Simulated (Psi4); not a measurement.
# PBE0/cc-pVDZ run of AlHBrF (SMILES [F][AlH][Br])

Aim: the vertical singlet–triplet gap of AlHBrF at PBE0/cc-pVDZ, from 2 runs. 

The results are computed with Psi4 1.11.

## 1. The structure to begin with

AlHBrF: 4 atoms, total charge 0, spin state singlet. As SMILES, `[F][AlH][Br]`. The coordinates come from a PBE0-D4/def2-TZVP relaxation.

Bond lengths: F1–Al2 1.641 Å, Al2–Br3 2.237 Å, Al2–H4 1.563 Å. Angles: F1–Al2–Br3 117.7°, F1–Al2–H4 119.7°, Br3–Al2–H4 122.6°.

## 2. Energy and forces at PBE0/cc-pVDZ

The input, albrfh.json:

```json
{
  "schema_name": "qcschema_input",
  "schema_version": 1,
  "molecule": {
    "schema_name": "qcschema_molecule",
    "schema_version": 2,
    "symbols": ["F", "Al", "Br", "H"],
    "geometry": [1.47228562, -1.5214185, 2.41903841, 0.25001077, 0.14399713, 0.10658055, -2.96044495, -1.55467768, -2.05602202, 1.34265041, 2.81814857, -0.50795838],
    "molecular_charge": 0,
    "molecular_multiplicity": 1,
    "fix_symmetry": "c1",
    "fix_com": true,
    "fix_orientation": true
  },
  "driver": "gradient",
  "model": {
    "method": "pbe0",
    "basis": "cc-pVDZ"
  },
  "keywords": {
    "puream": true,
    "e_convergence": 1e-09,
    "d_convergence": 1e-08,
    "scf_type": "pk",
    "dft_radial_points": 99,
    "dft_spherical_points": 590,
    "scf_properties": ["LOWDIN_CHARGES", "MAYER_INDICES", "WIBERG_LOWDIN_INDICES"]
  }
}
```

On the command line:

```
$ psi4 --qcschema albrfh.json -n 1 --memory 1600MB
```

stdout:

```text
[...]
  Running in c1 symmetry.
[...]
  Nuclear repulsion =  207.028601017629569
[...]
  Multiplicity = 1
[...]
  Nalpha       = 29
  Nbeta        = 29
[...]
    Number of basis functions: 64
[...]
   @RKS iter   1: -2916.41758511001399   -1.67057e+00   1.15605e-02 ADIIS/DIIS
[...]
   @RKS iter  11: -2916.62023720271281   -1.81899e-12   2.09887e-09 DIIS
[...]
    Orbital Energies [Eh]
    ---------------------
    Doubly Occupied:
       1A   -483.290681     2A    -62.694700     3A    -56.467709
       4A    -56.466579     5A    -56.466237     6A    -56.236127
       7A    -24.759572     8A     -8.799833     9A     -6.606827
      10A     -6.601516    11A     -6.600313    12A     -4.250472
      13A     -2.783250    14A     -2.779950    15A     -2.776841
      16A     -2.689208    17A     -2.687730    18A     -2.686763
      19A     -2.682474    20A     -2.682432    21A     -1.190550
      22A     -0.799580    23A     -0.493333    24A     -0.434878
      25A     -0.432195    26A     -0.415102    27A     -0.355750
      28A     -0.332576    29A     -0.323524
[...]
  @RKS Final Energy: -2916.62023720271281
   => Energetics <=
    Nuclear Repulsion Energy =            207.0286010176295690
    One-Electron Energy =               -4472.0502879395326090
    Two-Electron Energy =                1439.2363202670994724
    DFT Exchange-Correlation Energy =     -90.8348705479090484
    Empirical Dispersion Energy =           0.0000000000000000
    VV10 Nonlocal Energy =                  0.0000000000000000
    Total Energy =                      -2916.6202372027123602
[...]
 Multipole Moments:
 ------------------------------------------------------------------------------------
     Multipole            Electronic (a.u.)      Nuclear  (a.u.)        Total (a.u.)
 ------------------------------------------------------------------------------------
 L = 1.  Multiply by 2.5417464519 to convert [e a0] to [Debye]
 Dipole X            :         85.8312191          -85.7722122            0.0590069
 Dipole Y            :         63.8573079          -63.4163740            0.4409339
 Dipole Z            :         49.0878909          -49.3118362           -0.2239453
 Magnitude           :                                                    0.4980522
[...]
  -Total Gradient:
     Atom            X                  Y                   Z
    ------   -----------------  -----------------  -----------------
       1       -0.011024213831     0.015168477466    -0.020955434336
       2        0.006628964073    -0.015495178643     0.016713518054
       3        0.005343868989     0.002834612542     0.003592397099
       4       -0.000964358169    -0.002453218243     0.000598398435
[...]
```

The result, in JSON:

```text
{
 "driver": "gradient",
 "model": {
  "method": "pbe0",
  "basis": "cc-pVDZ"
 },
 "success": true,
 "return_result": [-0.011024213831254175, 0.015168477465644523, -0.020955434335539563, 0.006628964073223519, -0.015495178643496858, 0.016713518054299832, 0.005343868989278869, 0.002834612542134643, 0.003592397099068445, -0.0009643581691931649, -0.0024532182434789107, 0.0005983984353595609],
 "properties": {
  "calcinfo_nbasis": 64,
  "calcinfo_nmo": 64,
  "calcinfo_nalpha": 29,
  "calcinfo_nbeta": 29,
  "calcinfo_natom": 4,
  "nuclear_repulsion_energy": 207.02860101762957,
  "return_energy": -2916.620237202713,
  "return_gradient": [-0.011024213831254175, 0.015168477465644523, -0.020955434335539563, 0.006628964073223519, -0.015495178643496858, 0.016713518054299832, 0.005343868989278869, 0.002834612542134643, 0.003592397099068445, -0.0009643581691931649, -0.0024532182434789107, 0.0005983984353595609],
  "scf_one_electron_energy": -4472.050287939533,
  "scf_two_electron_energy": 1439.2363202670995,
  "scf_xc_energy": -90.83487054790905,
  "scf_dipole_moment": [0.059006869775686255, 0.44093389918820236, -0.22394530631795817],
  "scf_total_energy": -2916.620237202713,
  "scf_total_gradient": [-0.011024213831254175, 0.015168477465644523, -0.020955434335539563, 0.006628964073223519, -0.015495178643496858, 0.016713518054299832, 0.005343868989278869, 0.002834612542134643, 0.003592397099068445, -0.0009643581691931649, -0.0024532182434789107, 0.0005983984353595609],
  "scf_iterations": 11
 }
}
```

It took 78 s on 1 thread of Intel Xeon Platinum 8259CL at 2.50GHz (Skylake/Cascade Lake), shared host; peak memory 0.82 GiB.

## 3. The triplet

The input, albrfh.py:

```python
import psi4

psi4.set_memory('1600 MB')
psi4.set_num_threads(1)
psi4.set_output_file('run.log', False)

molecule = psi4.geometry("""
0 3
F      0.779100    -0.805100     1.280100
Al     0.132300     0.076200     0.056400
Br    -1.566600    -0.822700    -1.088000
H      0.710500     1.491300    -0.268800
symmetry c1
no_reorient
no_com
""")

options = {'basis': 'cc-pVDZ', 'reference': 'uks', 'puream': True, 'e_convergence': 1e-09, 'd_convergence': 1e-08, 'scf_type': 'pk', 'dft_radial_points': 99, 'dft_spherical_points': 590, 'maxiter': 200}
psi4.set_options(options)

energy_value, wavefunction = psi4.gradient('PBE0', molecule=molecule, return_wfn=True)
psi4.oeprop(wavefunction, 'MAYER_INDICES', 'MULLIKEN_CHARGES', 'LOWDIN_CHARGES', title='PBE0')
print('gradient / Eh bohr^-1')
print(energy_value.np.round(6))
print(f'energy = {wavefunction.energy():.10f} Eh')
for k, v in sorted(psi4.core.scalar_variables().items()):
    print(f'{k:45s} {v:18.10f}')
```

On the command line:

```
$ python albrfh.py
```

run.log:

```text
[...]
  Running in c1 symmetry.
[...]
  Nuclear repulsion =  207.028600844508134
[...]
  Multiplicity = 3
[...]
  Nalpha       = 30
  Nbeta        = 28
[...]
    Number of basis functions: 64
[...]
   @UKS iter   1: -2916.24797844439172   -1.50096e+00   1.03038e-02 ADIIS/DIIS
[...]
   @UKS iter  17: -2916.39650765160286   -1.36424e-12   4.48866e-09 DIIS
[...]
   @S^2 Observed:                2.006323136E+00
[...]
    Orbital Energies [Eh]
    ---------------------
    Alpha Occupied:
       1A   -483.361166     2A    -62.764275     3A    -56.539622
       4A    -56.535950     5A    -56.534918     6A    -56.205047
       7A    -24.740690     8A     -8.870122     9A     -6.681775
      10A     -6.671650    11A     -6.666650    12A     -4.225393
      13A     -2.762602    14A     -2.761533    15A     -2.757017
      16A     -2.756538    17A     -2.755507    18A     -2.754725
      19A     -2.749685    20A     -2.749243    21A     -1.173162
      22A     -0.867009    23A     -0.506507    24A     -0.443065
      25A     -0.438481    26A     -0.417899    27A     -0.405302
      28A     -0.392119    29A     -0.381979    30A     -0.123497
    Alpha Virtual:
[...]
  @UKS Final Energy: -2916.39650765160286
   => Energetics <=
    Nuclear Repulsion Energy =            207.0286008445081336
    One-Electron Energy =               -4469.9895306259413701
    Two-Electron Energy =                1437.3458840122586935
    DFT Exchange-Correlation Energy =     -90.7814618824285446
    Empirical Dispersion Energy =           0.0000000000000000
    VV10 Nonlocal Energy =                  0.0000000000000000
    Total Energy =                      -2916.3965076516033150
[...]
 Multipole Moments:
 ------------------------------------------------------------------------------------
     Multipole            Electronic (a.u.)      Nuclear  (a.u.)        Total (a.u.)
 ------------------------------------------------------------------------------------
 L = 1.  Multiply by 2.5417464519 to convert [e a0] to [Debye]
 Dipole X            :         85.0969705          -85.7722122           -0.6752417
 Dipole Y            :         63.6764150          -63.4163742            0.2600408
 Dipole Z            :         48.4584373          -49.3118363           -0.8533990
 Magnitude           :                                                    1.1188666
[...]
  -Total Gradient:
     Atom            X                  Y                   Z
    ------   -----------------  -----------------  -----------------
       1       -0.016777573790     0.021085667898    -0.030576691146
       2       -0.004605118920    -0.005972168223    -0.000896129529
       3        0.024198613998     0.006972657422     0.020074221464
       4       -0.002832634371    -0.022031106232     0.011346261401
[...]
  Mulliken Charges: (a.u.)
   Center  Symbol    Alpha    Beta     Spin     Total
       1     F     4.72353  4.66167  0.06186 -0.38520
       2    AL     6.93121  5.88422  1.04699  0.18456
       3    BR    17.72614 17.16082  0.56532  0.11304
       4     H     0.61912  0.29329  0.32583  0.08759
   Total alpha = 30.00000, Total beta = 28.00000, Total charge =  0.00000
  Lowdin Charges: (a.u.)
   Center  Symbol    Alpha    Beta     Spin     Total
       1     F     4.60116  4.53075  0.07041 -0.13191
       2    AL     7.20633  6.14659  1.05973 -0.35292
[...]
```

On the terminal:

```text
gradient / Eh bohr^-1
[[-0.016778  0.021086 -0.030577]
 [-0.004605 -0.005972 -0.000896]
 [ 0.024199  0.006973  0.020074]
 [-0.002833 -0.022031  0.011346]]
energy = -2916.3965076516 Eh
CURRENT ENERGY                                  -2916.3965076516
CURRENT REFERENCE ENERGY                        -2916.3965076516
DD SOLVATION ENERGY                                 0.0000000000
DFT FUNCTIONAL TOTAL ENERGY                     -2916.3965076516
DFT TOTAL ENERGY                                -2916.3965076516
DFT VV10 ENERGY                                     0.0000000000
DFT XC ENERGY                                     -90.7814618824
GRID ELECTRONS ALPHA                               30.0000014715
GRID ELECTRONS BETA                                28.0000014320
GRID ELECTRONS TOTAL                               58.0000029035
NUCLEAR REPULSION ENERGY                          207.0286008445
ONE-ELECTRON ENERGY                             -4469.9895306259
PCM POLARIZATION ENERGY                             0.0000000000
PE ENERGY                                           0.0000000000
SCF ITERATION ENERGY                            -2916.3965076516
SCF ITERATIONS                                     17.0000000000
SCF TOTAL ENERGY                                -2916.3965076516
TWO-ELECTRON ENERGY                              1437.3458840123
XC GRID RADIAL POINTS                              99.0000000000
XC GRID SPHERICAL POINTS                          590.0000000000
XC GRID TOTAL POINTS                           222123.0000000000
```

Run time: 87 s. Hardware: 1 thread of Intel Xeon Platinum 8259CL at 2.50GHz (Skylake/Cascade Lake), shared host; peak memory 0.82 GiB.

## 4. Outcome

Level: PBE0/cc-pVDZ.

| quantity | value |
| --- | --- |
| singlet: total energy | -2916.62024 Eh |
| singlet: dipole moment | 1.27 D |
| singlet: HOMO energy | -8.80 eV |
| singlet: LUMO energy | -1.26 eV |
| singlet: HOMO–LUMO gap | 7.54 eV |
| singlet: largest force on an atom | 1.446 eV/Å |
| triplet: total energy | -2916.39651 Eh |
| triplet: dipole moment | 2.84 D |
| triplet: HOMO energy (highest over α and β) | -3.36 eV |
| triplet: ⟨S²⟩ | 2.006 |
| triplet: largest force on an atom | 2.096 eV/Å |
| vertical energy of the triplet above the singlet | 6.088 eV |

In words: At this shape the triplet lies 6.09 eV (587 kJ/mol) above the singlet. The largest force (singlet) is 1.45 eV/Å: the shape isn't a stationary point for this species at this level.
